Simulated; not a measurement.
# KRu4: a trial structure relaxed, part 3 of 3

Aim: relax a trial structure of KRu4 and see where it ends.

DFT PBE, scalar-relativistic, plane waves, PAW.

## (4) Spin check on a coarse mesh

Contents of input.yaml:

```yaml
crystal:
  lattice:
    - [-3.2967256197, 3.2967256197, 1.9084002075]
    - [3.2967256197, -3.2967256197, 1.9084002075]
    - [3.2967256197, 3.2967256197, -1.9084002075]
  atoms:
    - { symbol: K, position: [0.0, 0.0, 0.0] }
    - { symbol: Ru, position: [0.4075034779, 0.1715952685, 0.5790987465], spin: 1.0 }
    - { symbol: Ru, position: [0.1715952685, 0.5924965221, 0.7640917906], spin: 1.0 }
    - { symbol: Ru, position: [0.5924965221, 0.8284047315, 0.4209012535], spin: 1.0 }
    - { symbol: Ru, position: [0.8284047315, 0.4075034779, 0.2359082094], spin: 1.0 }
basis:
  ecutwfc: 420
kpoints:
  mp_grid: { grid: [6, 6, 6] }
hamiltonian:
  xc: pbe
scf:
  occupations: { method: gaussian, width: 0.1 }
  lower_state_search: "off"
output:
  forces: true
  stress: true
  eigenvalues: true
  populations: true
magnetization:
  spin_polarized: true
```

Launch:

```bash
> dft run input.yaml --threads 1 --pin off --max-ram 2560MiB --backend cpu --events-out ev --progress --plain --runs-dir out
```

The log of the run (excerpt; [...] marks lines left out):

```text
[...]
SCF converged after 18 iterations
Magnetization: 0.0000 μB (36.5000 up, 36.5000 down)
Absolute magnetization: 0.0000 μB (∫|ρ↑−ρ↓|, with the PAW one-centre terms)
Spin contamination: 0.0000 ħ² per cell (⟨S²⟩ above its minimum at these occupations)
[...]
       -0.000000       0.103639       0.000000
        0.000000       0.000000       0.128761
  P = ⅓ Tr σ = 0.1120 GPa (1.120 kbar)
--- Band table (eV; the first three rows and the last of 72) ---
[...]
--- Löwdin populations: 5 sites ---
  site symbol       q [e]    m [muB]
     0      K      8.4143    -0.0000
     1     Ru     16.0331     0.0000
     2     Ru     16.0331     0.0000
     3     Ru     16.0331     0.0000
     4     Ru     16.0331     0.0000
  spilling = 0.006210 (of n_electrons = 73.000000)
```

Wall time 27 s (1 thread of Intel Xeon Platinum 8259CL at 2.50GHz (Skylake/Cascade Lake), shared host); peak memory 0.52 GiB.

Site by site:

```csv
atom,Löwdin electrons
K1,8.41
Ru2,16.03
Ru3,16.03
Ru4,16.03
Ru5,16.03
```

The Löwdin counts miss 0.45 of the 73 electrons, which the atomic orbitals do not span, so they are no charges.

The same cell is solved with trial moments on Ru. The largest site moment that stays is 0.00 μB and the cell's total 0.00 μB. The workflow keeps spin only above 0.25 μB on a site, so the next run goes without spin.

## (5) Relaxation on the finer mesh

The end of the coarse run is made exact in the group found at a tolerance of 0.06 Å and reduced to its primitive cell.

Contents of input.yaml:

```yaml
crystal:
  lattice:
    - [-3.2967256197, 3.2967256197, 1.9084002075]
    - [3.2967256197, -3.2967256197, 1.9084002075]
    - [3.2967256197, 3.2967256197, -1.9084002075]
  atoms:
    - { symbol: K, position: [0.0, 0.0, 0.0] }
    - { symbol: Ru, position: [0.4075034779, 0.1715952685, 0.5790987465] }
    - { symbol: Ru, position: [0.1715952685, 0.5924965221, 0.7640917906] }
    - { symbol: Ru, position: [0.5924965221, 0.8284047315, 0.4209012535] }
    - { symbol: Ru, position: [0.8284047315, 0.4075034779, 0.2359082094] }
basis:
  ecutwfc: 420
kpoints:
  mp_grid: { grid: [12, 12, 12] }
hamiltonian:
  xc: pbe
scf:
  occupations: { method: gaussian, width: 0.1 }
output:
  forces: true
  stress: true
  eigenvalues: true
relax:
  adjacent_minimum: "off"
  f_tol: 0.01
  max_steps: 80
  cell: { stress_tol: 0.05 }
```

Launch:

```bash
> dft run input.yaml --threads 1 --pin off --max-ram 2560MiB --backend cpu --events-out ev --progress --plain --runs-dir out
```

The log of the run:

```text
Warning: RAYON_NUM_THREADS=1 ignored (pool sized by the plan → 1); use --threads N
Engine: dft, x86_64-unknown-linux-gnu
Pseudopotentials: kind: paw
Pseudopotential: K, paw, valence charge 9, recommended cutoff 420 eV (normal), K.paw
Pseudopotential: Ru, paw, valence charge 16, recommended cutoff 420 eV (normal), Ru.paw
Functional definition: PBE
  parameter kappa = 0.804
  parameter beta = 0.06672455060314922
  exchange = pbe_x(kappa = kappa, mu = beta*pi^2/3)
  correlation = pbe_c(beta = beta)
Crystal: 5 atoms, lattice volume = 82.965 Å³
Basis set: ecut = 420 eV, 1631 PW (Γ), exchange–correlation on 72×72×72 points (8 copies of the dense FFT grid, shifted against one another)
Bands: 44, of which v1, the nominal top of the filled ones, is band 37 counted from 1 (36 counted from 0)
Symmetry: 8 space group operations
Space group: I4/m (ITA 87), of the structure as read, at distance tolerance 4.4e-5 Å
k-points: 242 of 1728
Non-local potential: K, projectors of the file, l = 0: 3, l = 1: 2, l = 2: 2
Non-local potential: Ru, projectors of the file, l = 0: 3, l = 1: 2, l = 2: 2, l = 3: 1
PAW form: soft (Blöchl's): semilocal exchange-correlation on the pseudo side does not see the compensation charge
PAW one-centre angular grid: K, 110 points (default); XC on 64 Gauss nodes
PAW one-centre angular grid: Ru, 590 points (default); XC on 64 Gauss nodes
Initial density: superposition of atomic densities (neutral atoms: chi_scale 0, normalization atom), corrected by the library's trained network
Initial wavefunctions: pseudopotential atomic-orbital guess
Functional: x = pbe(κ = 0.804, μ = 0.2195149727645171), c = pbe(β = 0.06672455060314922)
SCF iter   1: F=—  HF=-25046.490448 eV  |F-HF|=—  |Δ(HF+E_count)|=         —  Δρ=1.23e-2  dr2=4.50e-2  ethr=1.77e-3  ⟨swp⟩=5.4  Hψ=37018  notcnv=0
preconditioner: auto → Kerker (q_TF=auto, 2.671 Å⁻¹)  [metal: Δε(μ)=0.000 eV  Ē_g=5.622 eV  σ=0.100 eV  W_gap=0.00  n_scr=16 (ndim 8)  ℏωp=25.5 eV  f_vac=0.000  D(μ)=7.67/eV (n_scr^D=94)]
SCF iter   2: F=—  HF=-25046.486348 eV  |F-HF|=—  |Δ(HF+E_count)|=   4.10e-3  Δρ=5.78e-3  dr2=9.87e-3  ethr=6.17e-5  ⟨swp⟩=2.0  Hψ=14005  notcnv=0
SCF iter   3: F=—  HF=-25046.485970 eV  |F-HF|=—  |Δ(HF+E_count)|=   3.77e-4  Δρ=1.08e-3  dr2=4.40e-4  ethr=1.35e-5  ⟨swp⟩=2.6  Hψ=17159  notcnv=0
SCF iter   4: F=—  HF=-25046.486041 eV  |F-HF|=—  |Δ(HF+E_count)|=   7.11e-5  Δρ=1.66e-4  dr2=1.95e-5  ethr=6.02e-7  ⟨swp⟩=2.1  Hψ=16112  notcnv=0
SCF iter   5: F=—  HF=-25046.486040 eV  |F-HF|=—  |Δ(HF+E_count)|=   1.61e-6  Δρ=4.92e-5  dr2=2.67e-6  ethr=2.67e-8  ⟨swp⟩=2.4  Hψ=16706  notcnv=0
SCF iter   6: F=—  HF=-25046.486039 eV  |F-HF|=—  |Δ(HF+E_count)|=   3.41e-7  Δρ=1.40e-5  dr2=2.00e-7  ethr=3.66e-9  ⟨swp⟩=2.0  Hψ=15013  notcnv=0
SCF iter   7: F=-25046.486039 eV  HF=-25046.486039 eV  |F-HF|=2.30e-9  |Δ(HF+E_count)|=   2.49e-8  Δρ=3.88e-6  dr2=1.01e-8  ethr=1.37e-10  ⟨swp⟩=7.7  Hψ=39679  notcnv=0
SCF 1 converged in 7 iterations: F = -25046.486039 eV  dr2 = 1.01e-8
relax step   1: F+E_penalty+E_count = -25046.48603946 eV  Δ(F+E_penalty+E_count) = +0.000e0 eV  max|allowed force component| = 1.103e-2 eV/Å  Δτ_max = 0.0000 Å  P = +0.133 GPa  Ω = 82.965 Å³  (7 SCF iters, dr2 threshold 1.00e-7 eV, accepted)
Crystal: 5 atoms, lattice volume = 83.132 Å³
Initial density: handed on by an earlier stage of this run
Initial wavefunctions: those handed on with the density
iter 1 solved again at ethr=2.17e-7 eV; its pass at ethr=3.10e-3 eV (dr2=1.59e-4 eV) is discarded
SCF iter   1: F=—  HF=-25046.486130 eV  |F-HF|=—  |Δ(HF+E_count)|=         —  Δρ=5.26e-4  dr2=1.86e-4  ethr=2.17e-7  ⟨swp⟩=2.0  Hψ=42746  notcnv=0
preconditioner: auto → Kerker (q_TF=auto, 2.670 Å⁻¹)  [metal: Δε(μ)=0.001 eV  Ē_g=5.624 eV  σ=0.100 eV  W_gap=0.01  n_scr=16 (ndim 8)  ℏωp=25.4 eV  f_vac=0.000  D(μ)=7.76/eV (n_scr^D=94)]
SCF iter   2: F=—  HF=-25046.486090 eV  |F-HF|=—  |Δ(HF+E_count)|=   4.07e-5  Δρ=2.94e-4  dr2=5.78e-5  ethr=2.17e-7  ⟨swp⟩=2.0  Hψ=14537  notcnv=0
SCF iter   3: F=—  HF=-25046.486072 eV  |F-HF|=—  |Δ(HF+E_count)|=   1.77e-5  Δρ=5.38e-5  dr2=1.26e-6  ethr=7.92e-8  ⟨swp⟩=2.0  Hψ=14689  notcnv=0
SCF iter   4: F=—  HF=-25046.486072 eV  |F-HF|=—  |Δ(HF+E_count)|=   9.57e-8  Δρ=1.04e-5  dr2=8.51e-8  ethr=1.73e-9  ⟨swp⟩=2.1  Hψ=19736  notcnv=0
iter 5 did not close the SCF: its close was put off for the readings that it lacked (scf_convergence_deferred on its scf_iter line)
SCF iter   5: F=-25046.486072 eV  HF=-25046.486072 eV  |F-HF|=6.91e-9  |Δ(HF+E_count)|=   1.41e-9  Δρ=4.03e-6  dr2=1.97e-8  ethr=1.17e-10  ⟨swp⟩=1.0  Hψ=10648  notcnv=0
SCF iter   6: F=-25046.486072 eV  HF=-25046.486072 eV  |F-HF|=4.37e-10  |Δ(HF+E_count)|=   2.38e-9  Δρ=1.54e-6  dr2=1.26e-9  ethr=2.70e-11  ⟨swp⟩=2.0  Hψ=32429  notcnv=0
SCF 2 converged in 6 iterations: F = -25046.486072 eV  dr2 = 1.26e-9
relax step   2: F+E_penalty+E_count = -25046.48607166 eV  Δ(F+E_penalty+E_count) = -3.220e-5 eV  max|allowed force component| = 9.137e-3 eV/Å  Δτ_max = 0.0037 Å  P = -0.152 GPa  Ω = 83.132 Å³  energy of the carried Pulay correction = -4.719e-5 eV  (6 SCF iters, dr2 threshold 5.99e-8 eV, accepted)
Crystal: 5 atoms, lattice volume = 83.037 Å³
iter 1 solved again at ethr=1.58e-8 eV; its pass at ethr=3.10e-3 eV (dr2=1.15e-5 eV) is discarded
SCF iter   1: F=—  HF=-25046.486148 eV  |F-HF|=—  |Δ(HF+E_count)|=         —  Δρ=1.14e-4  dr2=1.22e-5  ethr=1.58e-8  ⟨swp⟩=2.0  Hψ=42745  notcnv=0
preconditioner: auto → Kerker (q_TF=auto, 2.670 Å⁻¹)  [metal: Δε(μ)=0.001 eV  Ē_g=5.629 eV  σ=0.100 eV  W_gap=0.00  n_scr=16 (ndim 8)  ℏωp=25.4 eV  f_vac=0.000  D(μ)=7.76/eV (n_scr^D=94)]
SCF iter   2: F=—  HF=-25046.486146 eV  |F-HF|=—  |Δ(HF+E_count)|=   1.90e-6  Δρ=5.76e-5  dr2=3.14e-6  ethr=1.58e-8  ⟨swp⟩=2.4  Hψ=14406  notcnv=0
SCF iter   3: F=—  HF=-25046.486145 eV  |F-HF|=—  |Δ(HF+E_count)|=   5.43e-7  Δρ=1.25e-5  dr2=1.63e-7  ethr=4.30e-9  ⟨swp⟩=2.0  Hψ=14260  notcnv=0
iter 4 did not close the SCF: its close was put off for the readings that it lacked (scf_convergence_deferred on its scf_iter line)
SCF iter   4: F=-25046.486145 eV  HF=-25046.486145 eV  |F-HF|=5.78e-9  |Δ(HF+E_count)|=   2.27e-8  Δρ=2.53e-6  dr2=1.01e-8  ethr=2.24e-10  ⟨swp⟩=2.0  Hψ=13624  notcnv=0
iter 5 did not close the SCF: its close was put off for the readings that it lacked (scf_convergence_deferred on its scf_iter line)
SCF iter   5: F=-25046.486145 eV  HF=-25046.486145 eV  |F-HF|=7.09e-10  |Δ(HF+E_count)|=   1.70e-9  Δρ=8.97e-7  dr2=1.18e-9  ethr=1.39e-11  ⟨swp⟩=2.0  Hψ=15244  notcnv=0
SCF iter   6: F=-25046.486145 eV  HF=-25046.486145 eV  |F-HF|=4.00e-11  |Δ(HF+E_count)|=  2.55e-10  Δρ=2.90e-7  dr2=7.40e-11  ethr=1.62e-12  ⟨swp⟩=1.5  Hψ=30570  notcnv=0
SCF 3 converged in 6 iterations: F = -25046.486145 eV  dr2 = 7.40e-11
relax step   3: F+E_penalty+E_count = -25046.48614510 eV  Δ(F+E_penalty+E_count) = -7.344e-5 eV  max|allowed force component| = 7.771e-4 eV/Å  Δτ_max = 0.0005 Å  P = -0.008 GPa  Ω = 83.037 Å³  energy of the carried Pulay correction = -2.031e-5 eV  (6 SCF iters, dr2 threshold 6.77e-8 eV, accepted)
Initial wavefunctions: pseudopotential atomic-orbital guess (no wavefunctions were taken with the density)
iter 1 solved again at ethr=1.74e-7 eV; its pass at ethr=3.10e-3 eV (dr2=1.27e-4 eV) is discarded
SCF iter   1: F=—  HF=-25046.486166 eV  |F-HF|=—  |Δ(HF+E_count)|=         —  Δρ=5.68e-6  dr2=1.33e-9  ethr=1.74e-7  ⟨swp⟩=3.0  Hψ=63184  notcnv=0
eigensolver tolerance schedule: the retry pair's looser diagonalisation over-reported the residual by 95322.87 of it (diagonalisation noise at an unbounded share of the residual, at the tolerance the schedule requests for it); recorded, not acted on — ethr = c·dr2/N_el stays at c = 1.0e-1
SCF iter   2: F=—  HF=-25046.486167 eV  |F-HF|=—  |Δ(HF+E_count)|=   5.41e-7  Δρ=2.95e-6  dr2=4.26e-10  ethr=1.83e-12  ⟨swp⟩=3.7  Hψ=29193  notcnv=0
iter 3 did not close the SCF: its close was put off for the readings that it lacked (scf_convergence_deferred on its scf_iter line)
SCF iter   3: F=-25046.486167 eV  HF=-25046.486167 eV  |F-HF|=2.40e-10  |Δ(HF+E_count)|=   2.07e-8  Δρ=3.76e-7  dr2=2.44e-11  ethr=1.00e-12  ⟨swp⟩=2.0  Hψ=19521  notcnv=0
iter 4 did not close the SCF: its close was put off for the readings that it lacked (scf_convergence_deferred on its scf_iter line)
SCF iter   4: F=-25046.486167 eV  HF=-25046.486167 eV  |F-HF|=3.64e-12  |Δ(HF+E_count)|=  2.44e-10  Δρ=6.91e-8  dr2=3.06e-12  ethr=1.00e-12  ⟨swp⟩=1.0  Hψ=10648  notcnv=0
iter 5 did not close the SCF: its close was put off for the readings that it lacked (scf_convergence_deferred on its scf_iter line)
SCF iter   5: F=-25046.486167 eV  HF=-25046.486167 eV  |F-HF|=3.64e-12  |Δ(HF+E_count)|=  3.64e-12  Δρ=2.37e-8  dr2=7.22e-13  ethr=1.00e-12  ⟨swp⟩=1.0  Hψ=10648  notcnv=0
iter 6 did not close the SCF: its close was put off for the readings that it lacked (scf_convergence_deferred on its scf_iter line)
SCF iter   6: F=-25046.486167 eV  HF=-25046.486167 eV  |F-HF|=0.00e0  |Δ(HF+E_count)|=    0.00e0  Δρ=5.74e-9  dr2=3.21e-14  ethr=1.00e-12  ⟨swp⟩=1.0  Hψ=10648  notcnv=0
SCF iter   7: F=-25046.486167 eV  HF=-25046.486167 eV  |F-HF|=7.28e-12  |Δ(HF+E_count)|=  7.28e-12  Δρ=1.97e-9  dr2=1.98e-15  ethr=1.00e-12  ⟨swp⟩=1.1  Hψ=22312  notcnv=0
SCF 4 converged in 7 iterations: F = -25046.486167 eV  dr2 = 1.98e-15
relax step   4: F+E_penalty+E_count = -25046.48616696 eV  Δ(F+E_penalty+E_count) = -2.185e-5 eV  max|allowed force component| = 7.892e-4 eV/Å  Δτ_max = 0.0000 Å  P = -0.008 GPa  Ω = 83.037 Å³  stress off target by 2.27e-2 GPa  SCF on the basis re-selected at this cell (its energy is not comparable with the rows above)  (7 SCF iters)
basis re-selected at this cell: Δ(F+E_penalty+E_count) = -2.185e-5 eV, ΔP = -0.000 GPa vs the last step (what re-selecting the basis moved, of the pressure what is left beyond the Pulay correction that the steps carried, after the strain that the cell walked since its last selection, with what the two solves' SCF thresholds leave and, on support functions, any second-order correction that the steps lacked; it is no measure of the basis error at this ecutwfc). This SCF's stress stands 2.27e-2 GPa from its target on what of the cell is left free (relax.cell.stress_tol is 5.00e-2 GPa) and its largest allowed force component is 7.89e-4 eV/Å (relax.f_tol is 1.00e-2 eV/Å): within both
SCF converged after 7 iterations
Free energy (F): -25046.486167 eV
Harris-Foulkes:  -25046.486167 eV  (|F-HF|=7.28e-12)
Internal energy: -25046.447382 eV  (E = F + TS)
E sigma→0 (E₀):  -25046.466774 eV
Entropy (-TS):   -0.038785 eV (-7.757 meV/atom)
Fermi energy:    17.058885 eV
--- Per-component energies (eV) ---
  E_band       = -565.681813
  E_kinetic    = 2315.078537
  E_local      = -6984.928561  (includes V_loc(G=0)·N_el)
  E_nonlocal   = 1394.918370
  E_hartree    = 2374.021456
  E_xc         = -893.655574
  E_vxc        = -1116.700008  (∫ρ·V_xc dr)
  E_paw        = -14628.943405  (= ΣΔE_a)
  E_vpaw       = -922.092284  (= ΣTr[D̂ρ^β])
  E_aug_tail   = -0.000778  (compensation charges beyond the density's cutoff)
  E_ewald      = -8622.937426
  E_smearing   = -0.038785  (= −TS)
  E_closure    = -0.000000  (closes the sum)
  Σ components = -25046.486167   (vs F -25046.486167, Δ=0.00e0)
--- Forces (eV/Å), atoms counted from 1 ---
  atom   1  K      0.00000000    -0.00000000     0.00000000
  atom   2  Ru    -0.00078920     0.00052684    -0.00000000
  atom   3  Ru    -0.00052684    -0.00078920     0.00000000
  atom   4  Ru     0.00078920    -0.00052684     0.00000000
  atom   5  Ru     0.00052684     0.00078920     0.00000000
  max |Σ_I F_I| component: 2.17e-19 eV/Å
--- Stress (GPa, compression-positive) ---
       -0.022700       0.000000      -0.000000
       -0.000000      -0.022700       0.000000
        0.000000       0.000000       0.021674
  P = ⅓ Tr σ = -0.0079 GPa (-0.079 kbar)
--- Band table (eV; the first three rows and the last of 242) ---
  k-point 0: bands = ["-55.4529", "-55.3145", "-55.3145", "-55.3011", "-25.8081", "-25.7116", "-25.5086", "-25.4224", "-25.4224", "-25.3654", "-25.3521", "-25.3521", "-25.1024", "-25.0771", "-25.0771", "-25.0736", "-12.2748", "3.8677", "3.8677", "4.0923", "11.1024", "13.0669", "13.1180", "13.1180", "13.5029", "14.0750", "14.3413", "14.7354", "14.7354", "14.7410", "15.4851", "15.7150", "15.7150", "16.2216", "16.2216", "16.6841", "17.0414", "17.3194", "17.3194", "18.3221", "18.8715", "19.2899", "21.4090", "23.2782"]
  k-point 1: bands = ["-55.4523", "-55.3156", "-55.3144", "-55.3007", "-25.8065", "-25.7143", "-25.5053", "-25.4224", "-25.4183", "-25.3713", "-25.3532", "-25.3460", "-25.1038", "-25.0825", "-25.0770", "-25.0724", "-12.2743", "3.8612", "3.8696", "4.0933", "11.1684", "13.0322", "13.0448", "13.1178", "13.4959", "14.0275", "14.2749", "14.7280", "14.7550", "14.8170", "15.4332", "15.7320", "15.8976", "16.2240", "16.2743", "16.6718", "16.9969", "17.2949", "17.3808", "18.3121", "18.8559", "19.2458", "21.1936", "23.2443"]
  k-point 2: bands = ["-55.4507", "-55.3184", "-55.3143", "-55.2996", "-25.8025", "-25.7212", "-25.4956", "-25.4225", "-25.4071", "-25.3802", "-25.3563", "-25.3365", "-25.1079", "-25.0975", "-25.0765", "-25.0699", "-12.2730", "3.8435", "3.8746", "4.0962", "11.3577", "12.8798", "12.9372", "13.1077", "13.4546", "13.9558", "14.1614", "14.7039", "14.7836", "14.9819", "15.3691", "15.7771", "16.2155", "16.2352", "16.4205", "16.6345", "16.9429", "17.2380", "17.5098", "18.2861", "18.8164", "19.0680", "20.8963", "23.1529"]
  k-point 241: bands = ["-55.4334", "-55.3279", "-55.3279", "-55.2940", "-25.7778", "-25.7509", "-25.4367", "-25.3623", "-25.3623", "-25.3611", "-25.3524", "-25.3524", "-25.1575", "-25.1575", "-25.1549", "-25.0518", "-12.2618", "3.8306", "3.8306", "4.1160", "12.3496", "12.6152", "12.8240", "12.9119", "12.9119", "13.4624", "13.5990", "14.7520", "14.7520", "14.9669", "15.8161", "15.8161", "16.4672", "16.8854", "17.1942", "17.5777", "17.5777", "17.7131", "18.1084", "18.1084", "18.4279", "18.9070", "18.9070", "19.0862"]
--- Relaxed structure (3 steps of the walk, 3 accepted, 1 SCFs on fresh bases) ---
  F+E_penalty+E_count = -25046.48616696 eV   max|allowed force component| = 7.892e-4 eV/Å   (the final SCF, on the basis selected at the relaxed cell)
  cell:  # Å, volume = 83.0367 Å³
    - [-3.296972625741914, 3.296972625741914, 1.9097629514827648]
    - [3.296972625741914, -3.296972625741914, 1.9097629514827648]
    - [3.296972625741914, 3.296972625741914, -1.9097629514827648]
  atoms:
    - { symbol: K, position: [1.3977078363842448e-20, -2.3021070246328765e-20, -9.043991882486311e-21] }
    - { symbol: Ru, position: [0.40796090524767237, 0.1717971365667539, 0.5797580418144261] }
    - { symbol: Ru, position: [0.17179713656675394, 0.5920390947523279, 0.7638362313190818] }
    - { symbol: Ru, position: [0.5920390947523277, 0.8282028634332461, 0.42024195818557397] }
    - { symbol: Ru, position: [0.8282028634332463, 0.40796090524767237, 0.23616376868091843] }
```

Run time: 2.5 min. Hardware: 1 thread of Intel Xeon Platinum 8259CL at 2.50GHz (Skylake/Cascade Lake), shared host; peak memory 0.87 GiB.

The steps of the relaxation:

```
step  E - E(step 1) (eV/cell)  largest force component (eV/Å)  pressure (GPa)  volume (Å³)
   1                   0.0000                          0.0110            0.13        82.97
   2                   0.0000                          0.0091           -0.15        83.13
   3                  -0.0001                          0.0008           -0.01        83.04
   4                  -0.0001                          0.0008           -0.01        83.04
```

Step 1 is the start. Step 4 repeats the geometry before it on a plane-wave basis chosen anew for that cell, so its energy need not be comparable with the rows above.

Lengths and angles in the start's conventional setting:

|  | before | after | change |
| --- | --- | --- | --- |
| a (Å) | 6.593 | 6.594 | 0.0 % |
| b (Å) | 6.593 | 6.594 | 0.0 % |
| c (Å) | 3.817 | 3.820 | +0.1 % |
| volume (Å³/atom) | 16.59 | 16.61 | +0.1 % |
| shortest distance (Å) | 2.571 | 2.570 | 0.0 % |
| space group (0.01 Å) | I4/m | I4/m | same |

The run keeps the 8 symmetry operations of the start, so it could not have lowered the symmetry.

## (6) Results

This closing draws on all 3 parts. Changes of volume or cell count from the first structure of part 1.

| quantity | value |
| --- | --- |
| symmetry at the end (tolerance 0.05 Å) | space group I4/m (No. 87) |
| conventional cell | a = 6.594 Å, b = 6.594 Å, c = 3.820 Å, α = 90.00°, β = 90.00°, γ = 90.00° |
| volume | 16.61 Å³/atom |
| energy over the elements | +1.22 eV/atom |
| gap on the mesh | none (metal) |

What this shows: The space group I4/m (No. 87) is kept, and the volume per atom grows by 5.2 % from the first guess. With a positive formation energy it can't be a ground state. No finished test with a distortion of lower symmetry is shown, so the end may be a saddle point. Other magnetic orders were not searched.
